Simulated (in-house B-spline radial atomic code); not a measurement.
**Po¹⁹⁺: excited configurations in jj coupling**

Aim: the energies of several excited configurations of Po¹⁹⁺ above a reference configuration, each from its own self-consistent run.

Method: Dirac-Hartree-Fock, average of configuration, Fermi nucleus, basis-set limit. Code: in-house B-spline radial atomic code version 1.

### 1 The atom as given

* element: polonium (Z = 84)
* charge: +19
* electrons: 65
* configuration: 1s2 2s2 2p6 3s2 3p6 3d10 4s2 4p6 4d10 4f14 5s2 5p-2 5p+1
* Hamiltonian: Dirac-Coulomb
* nucleus: Fermi, rms radius 5.563 fm

In configurations, a minus sign after the shell means j = l − 1/2 and a plus sign j = l + 1/2; the count of electrons follows.

The run's settings:

```ini
Z = 84
electrons = 65.0
configuration = 1s2 2s2 2p6 3s2 3p6 3d10 4s2 4p6 4d10 4f14 5s2 5p-2 5p+1
hamiltonian = dirac
method = hf
spin_polarised = False
nucleus = fermi
rms_radius = 5.5628
mass_number = 209
atomic_mass = 208.982430361
speed_of_light = 137.035999084
```

From the earlier run of the reference: total energy -22101.666984 hartree. Levels, eight at most:

```
orbital  occupation  energy (eV)  <r> (bohr)
  4p3/2           4     -1157.70      0.4021
  4d3/2           4      -935.67      0.4035
  4d5/2           6      -908.30      0.4136
  4f5/2           6      -618.31      0.4123
  4f7/2           8      -611.69      0.4172
  5s1/2           2      -570.68      0.7584
  5p1/2           2      -518.07      0.7860
  5p3/2           1      -483.52      0.8407
```

### 2 Run with 1s2 2s2 2p6 3s2 3p6 3d10 4s2 4p6 4d10 4f-6 4f+7 5s2 5p+3 8d+1

The run's settings:

```ini
Z = 84
electrons = 65.0
configuration = 1s2 2s2 2p6 3s2 3p6 3d10 4s2 4p6 4d10 4f-6 4f+7 5s2 5p+3 8d+1
hamiltonian = dirac
method = hf
spin_polarised = False
nucleus = fermi
rms_radius = 5.5628
mass_number = 209
atomic_mass = 208.982430361
speed_of_light = 137.035999084
```

### 3 1s2 2s2 2p6 3s2 3p6 3d10 4s2 4p6 4d10 4f-6 4f+7 5s2 5p-1 5p+2 9p-1

Settings: those of step 2 with these lines changed.

```diff
@@ -2,3 +2,3 @@
 electrons = 65.0
-configuration = 1s2 2s2 2p6 3s2 3p6 3d10 4s2 4p6 4d10 4f-6 4f+7 5s2 5p+3 8d+1
+configuration = 1s2 2s2 2p6 3s2 3p6 3d10 4s2 4p6 4d10 4f-6 4f+7 5s2 5p-1 5p+2 9p-1
 hamiltonian = dirac
```

### 4 Run with 1s2 2s2 2p6 3s2 3p6 3d10 4s2 4p6 4d-4 4d+5 4f14 5s2 5p-1 5p+2 8d-1

The run's settings:

```ini
Z = 84
electrons = 65.0
configuration = 1s2 2s2 2p6 3s2 3p6 3d10 4s2 4p6 4d-4 4d+5 4f14 5s2 5p-1 5p+2 8d-1
hamiltonian = dirac
method = hf
spin_polarised = False
nucleus = fermi
rms_radius = 5.5628
mass_number = 209
atomic_mass = 208.982430361
speed_of_light = 137.035999084
```

### 5 Run with 1s2 2s2 2p6 3s2 3p6 3d10 4s2 4p6 4d10 4f14 5s2 5p-1 5p+1 6p+1

The run's settings:

```ini
Z = 84
electrons = 65.0
configuration = 1s2 2s2 2p6 3s2 3p6 3d10 4s2 4p6 4d10 4f14 5s2 5p-1 5p+1 6p+1
hamiltonian = dirac
method = hf
spin_polarised = False
nucleus = fermi
rms_radius = 5.5628
mass_number = 209
atomic_mass = 208.982430361
speed_of_light = 137.035999084
```

### 6 Run with 1s2 2s2 2p6 3s2 3p6 3d10 4s2 4p6 4d10 4f14 5s2 5p-1 5p+1 5f-1

Settings: those of step 5 with these lines changed.

```diff
@@ -2,3 +2,3 @@
 electrons = 65.0
-configuration = 1s2 2s2 2p6 3s2 3p6 3d10 4s2 4p6 4d10 4f14 5s2 5p-1 5p+1 6p+1
+configuration = 1s2 2s2 2p6 3s2 3p6 3d10 4s2 4p6 4d10 4f14 5s2 5p-1 5p+1 5f-1
 hamiltonian = dirac
```

### 7 Configuration 1s2 2s2 2p6 3s2 3p6 3d10 4s2 4p6 4d10 4f14 5s2 5p+3

Settings: those of step 6 with these lines changed.

```diff
@@ -2,3 +2,3 @@
 electrons = 65.0
-configuration = 1s2 2s2 2p6 3s2 3p6 3d10 4s2 4p6 4d10 4f14 5s2 5p-1 5p+1 5f-1
+configuration = 1s2 2s2 2p6 3s2 3p6 3d10 4s2 4p6 4d10 4f14 5s2 5p+3
 hamiltonian = dirac
```

**Question.** How far above the reference does each configuration lie (order and size, in eV)?

As calculated:

| net move | configuration | energy above the reference (eV) | with Breit, QED, recoil (eV) | largest <r> (bohr) |
| --- | --- | --- | --- | --- |
| 2×5p1/2 → 2×5p3/2 | 1s2 2s2 2p6 3s2 3p6 3d10 4s2 4p6 4d10 4f14 5s2 5p+3 | 70.480 | 69.741 | 0.840 |
| 5p1/2 → 5f5/2 | 1s2 2s2 2p6 3s2 3p6 3d10 4s2 4p6 4d10 4f14 5s2 5p-1 5p+1 5f-1 | 214.25 | 213.44 | 1.06 |
| 5p1/2 → 6p3/2 | 1s2 2s2 2p6 3s2 3p6 3d10 4s2 4p6 4d10 4f14 5s2 5p-1 5p+1 6p+1 | 240.56 | 239.95 | 1.20 |
| 4f7/2, 5p1/2 → 5p3/2, 9p1/2 | 1s2 2s2 2p6 3s2 3p6 3d10 4s2 4p6 4d10 4f-6 4f+7 5s2 5p-1 5p+2 9p-1 | 541.42 | 541.32 | 4.01 |
| 4f7/2, 2×5p1/2 → 2×5p3/2, 8d5/2 | 1s2 2s2 2p6 3s2 3p6 3d10 4s2 4p6 4d10 4f-6 4f+7 5s2 5p+3 8d+1 | 562.29 | 561.76 | 3.33 |
| 4d5/2, 5p1/2 → 5p3/2, 8d3/2 | 1s2 2s2 2p6 3s2 3p6 3d10 4s2 4p6 4d-4 4d+5 4f14 5s2 5p-1 5p+2 8d-1 | 820.21 | 819.35 | 3.31 |

**Reading.** At the bottom stands 2×5p1/2 → 2×5p3/2 (70.480 eV), at the top 4d5/2, 5p1/2 → 5p3/2, 8d3/2 (820.21 eV). 3 of them lie more than 2 % above the ionisation threshold that Koopmans' theorem gives (483.52 eV), where such states can decay by emitting an electron. Two partly filled shells share a symmetry and can mix in the average, which may lower the energy, for: 5p1/2 → 6p3/2; 4f7/2, 5p1/2 → 5p3/2, 9p1/2. These are averages over configurations, without correlation, not spectroscopic levels.

Run times: 7 timed runs behind this took 0.92 to 1.6 s of wall time each (median 1.3 s), on one thread (processor not recorded).
